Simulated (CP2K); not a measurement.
# AlSnSiH7 (SMILES [SiH3][AlH][SnH3]) at PM6

Aim: the energy change on altering one bond length of AlSnSiH7 at PM6, from 2 runs. 

The results are computed with CP2K 2026.2.

6 further runs of the same task are left out: 1 that didn't finish, 5 set aside as unsound or not needed. Runs told in other sessions of the task aren't counted.

## Step 1: The system as given

The species is AlSnSiH7 (10 atoms), meant as a singlet with charge 0. As SMILES, `[SiH3][AlH][SnH3]`. The shape is that of a PBE0-D4/def2-TZVP optimisation.

Bond lengths: Si1–Al2 2.456 Å, Al2–Sn3 2.662 Å, Si1–H4 1.492 Å, Si1–H5 1.489 Å, Si1–H6 1.492 Å, Al2–H7 1.590 Å, Sn3–H8 1.713 Å, Sn3–H9 1.712 Å, Sn3–H10 1.713 Å. Some angles: Si1–Al2–Sn3 119.8°, Si1–Al2–H7 121.6°, Sn3–Al2–H7 118.6°, Al2–Si1–H4 109.8°, Al2–Si1–H5 114.3°, Al2–Si1–H6 109.8°, Al2–Sn3–H8 112.0°, Al2–Sn3–H9 113.4°, Al2–Sn3–H10 111.9°, H4–Si1–H5 107.9°.

## Step 2: A single-point energy at PM6

Contents of mol.inp:

```
&GLOBAL
  PROJECT mol
  RUN_TYPE ENERGY
  PRINT_LEVEL MEDIUM
&END

&FORCE_EVAL
  METHOD QS
  &DFT
    CHARGE 0
    MULTIPLICITY 1
    &QS
      METHOD PM6
      EPS_DEFAULT 1.0E-10
      &SE
        &COULOMB
          CUTOFF [angstrom] 50
          RC_RANGE [angstrom] 0
        &END
        &EXCHANGE
          CUTOFF [angstrom] 50
          RC_RANGE [angstrom] 0
        &END
      &END
    &END
    &POISSON
      PERIODIC NONE
      POISSON_SOLVER ANALYTIC
    &END
    &SCF
      SCF_GUESS ATOMIC
      EPS_SCF 1.0E-07
      MAX_SCF 100
      ADDED_MOS 2
      &DIAGONALIZATION
        ALGORITHM STANDARD
      &END
      &MIXING
        METHOD DIRECT_P_MIXING
        ALPHA 0.4
      &END
    &END
    &PRINT
      &MOMENTS
        PERIODIC F
        REFERENCE COM
        MAX_MOMENT 1
      &END
      &MO ON
        ENERGIES T
        OCCUPATION_NUMBERS T
        NDIGITS 6
        &EACH
          QS_SCF 0
        &END
        ADD_LAST NUMERIC
      &END
      &HIRSHFELD OFF
      &END
    &END
  &END
  &SUBSYS
    &CELL
      ABC [angstrom] 15.2 14.5 14.5
      PERIODIC NONE
    &END
    &COORD
      Si     5.860650     8.655150     6.179600
      Al     8.219150     8.004350     6.395200
      Sn     8.992050     6.494550     8.446600
      H      5.003750     7.435550     6.111000
      H      5.562450     9.490750     4.983200
      H      5.433750     9.418350     7.388500
      H      9.311450     8.462750     5.333900
      H     10.196250     7.263950     9.391600
      H      7.716650     6.096750     9.516800
      H      9.669650     5.009250     7.926800
    &END
  &END
&END
```

Started as:

```sh
$ OMP_NUM_THREADS=1 cp2k.psmp -i mol.inp > mol.out 2>&1
```

The log of the run:

```text
CP2K| version string:                                       CP2K version 2026.2
[...]
 GLOBAL| Method name                                                        CP2K
[...]
 GLOBAL| Run type                                                         ENERGY
[...]
                             - Atoms:                                         10
[...]
                             - Spherical basis functions:                     29
[...]
 Number of electrons:                                                         18
[...]
     1 P_Mix/Diag. 0.40E+00    0.0     0.74546731        -6.6083316787 -6.61E+00
[...]
    19 DIIS/Diag.  0.30E-07    0.0     0.00000005       -10.8860347261 -6.57E-14
  *** SCF run converged in    19 steps ***
  Core-core repulsion energy [eV]:                            577.35768668048684
  Core Hamiltonian energy [eV]:                              -413.58998479200159
  Two-electron integral energy [eV]:                         -919.98354299198104
  Electronic energy [eV]:                                    -873.58175628799211
  Total energy [eV]:                                         -296.22406960750527
  Atomic reference energy [eV]:                               293.65204199752452
  Heat of formation [kcal/mol]:                               -59.31237042423464
[...]
 SE_DIPOLE| Moment [Debye]          0.15888940      -0.27532668       0.36968794
 SE_DIPOLE| Derivative [a.u.]       0.00000000       0.00000000       0.00000000
 ENERGY| Total FORCE_EVAL ( QS ) energy [hartree]            -10.886034726092522
[...]
```

It took 0.24 s on 1 thread of Arm Neoverse V2, shared host.

## Step 3: The distorted shape at the same level

Contents of molecule.inp:

```
&FORCE_EVAL
 METHOD QUICKSTEP
 &DFT
  &QS
   METHOD PM6
   EPS_DEFAULT 1.0E-10
   &SE
    &COULOMB
     CUTOFF [angstrom] 50
     RC_RANGE [angstrom] 0
    &END COULOMB
    &EXCHANGE
     CUTOFF [angstrom] 50
     RC_RANGE [angstrom] 0
    &END EXCHANGE
   &END SE
  &END QS
  # isolated system
  &POISSON
   PERIODIC NONE
   POISSON_SOLVER ANALYTIC
  &END POISSON
  # self-consistent field
  &SCF
   SCF_GUESS ATOMIC
   EPS_SCF 1.0E-07
   MAX_SCF 100
   ADDED_MOS 2
   &DIAGONALIZATION
    ALGORITHM STANDARD
   &END DIAGONALIZATION
   &MIXING
    METHOD DIRECT_P_MIXING
    ALPHA 0.4
   &END MIXING
  &END SCF
  # extra output
  &PRINT
   &MOMENTS
    PERIODIC F
    REFERENCE COM
    MAX_MOMENT 1
   &END MOMENTS
   &MO ON
    ENERGIES T
    OCCUPATION_NUMBERS T
    NDIGITS 6
    &EACH
     QS_SCF 0
    &END EACH
    ADD_LAST NUMERIC
   &END MO
   &HIRSHFELD OFF
   &END HIRSHFELD
  &END PRINT
 &END DFT
 &SUBSYS
  # box in angstrom
  &CELL
   ABC 15.2 15.7 14.5
   PERIODIC NONE
  &END CELL
  &COORD
   Si     5.852904     9.849284     6.179600
   Al     8.211403     9.198484     6.395200
   Sn     8.984304     7.688684     8.446600
   H      4.996004     8.629684     6.111000
   H      5.554704    10.684884     4.983200
   H      5.426004    10.612484     7.388500
   H      9.303704     9.656884     5.333900
   H     10.188504     8.458084     9.391600
   H      7.708904     7.290884     9.516800
   H     10.203996     5.015116     7.510950
  &END COORD
 &END SUBSYS
&END FORCE_EVAL

&GLOBAL
 PROJECT_NAME molecule
 RUN_TYPE ENERGY
 PRINT_LEVEL MEDIUM
&END GLOBAL
```

Started as:

```sh
$ OMP_NUM_THREADS=1 cp2k.psmp molecule.inp > molecule.out
```

The log of the run:

```text
CP2K| version string:                                       CP2K version 2026.2
[...]
 GLOBAL| Method name                                                        CP2K
[...]
 GLOBAL| Run type                                                         ENERGY
[...]
 GENERATE| WARNING:: No connections detected for Hydrogen - Atom Nr:        10 !
 GENERATE|  Preliminary Number of Bonds generated:                             0
 GENERATE|  Achieved consistency in connectivity generation.
[...]
                             - Atoms:                                         10
[...]
                             - Spherical basis functions:                     29
[...]
 Number of electrons:                                                         18
[...]
     1 P_Mix/Diag. 0.40E+00    0.0     0.73207090        -6.7192783079 -6.72E+00
[...]
    18 DIIS/Diag.  0.40E-07    0.0     0.00000010       -10.7157360817 -4.07E-13
  *** SCF run converged in    18 steps ***
  Core-core repulsion energy [eV]:                            557.16371746415348
  Core Hamiltonian energy [eV]:                              -408.23986056518442
  Two-electron integral energy [eV]:                         -881.02772944611684
  Electronic energy [eV]:                                    -848.75372528824289
  Total energy [eV]:                                         -291.59000782408941
  Atomic reference energy [eV]:                               293.65204199752452
  Heat of formation [kcal/mol]:                                47.55164145501796
[...]
 SE_DIPOLE| Moment [Debye]         -0.01001429       0.01280145       0.17315071
 SE_DIPOLE| Derivative [a.u.]       0.00000000       0.00000000       0.00000000
 ENERGY| Total FORCE_EVAL ( QS ) energy [hartree]            -10.715736081677958
[...]
```

Run time: 0.26 s. Hardware: 1 thread of Arm Neoverse V2, shared host.

## Step 4: Results

At PM6:

| quantity | value |
| --- | --- |
| first shape: total energy | -10.88603 Eh |
| first shape: dipole moment | 0.49 D |
| first shape: HOMO energy | -9.31 eV |
| first shape: LUMO energy | -0.56 eV |
| first shape: HOMO–LUMO gap | 8.75 eV |
| first shape: heat of formation | -59.3 kcal/mol |
| distorted shape: total energy | -10.71574 Eh |
| distorted shape: dipole moment | 0.17 D |
| distorted shape: HOMO energy | -7.13 eV |
| distorted shape: LUMO energy | -1.38 eV |
| distorted shape: HOMO–LUMO gap | 5.75 eV |
| distorted shape: heat of formation | 47.6 kcal/mol |
| energy change with the Sn3–H10 bond stretched from 1.713 to 3.084 Å | 4.634 eV |

In words: One bond (distorted shape) is far stretched, which a spin-restricted single reference describes badly. With the Sn3–H10 bond stretched from 1.713 to 3.084 Å the energy rises by 4.63 eV (447 kJ/mol). The first shape isn't relaxed at this level, so the change isn't measured from a minimum. A restricted reference can't describe the breaking bond well at this length.
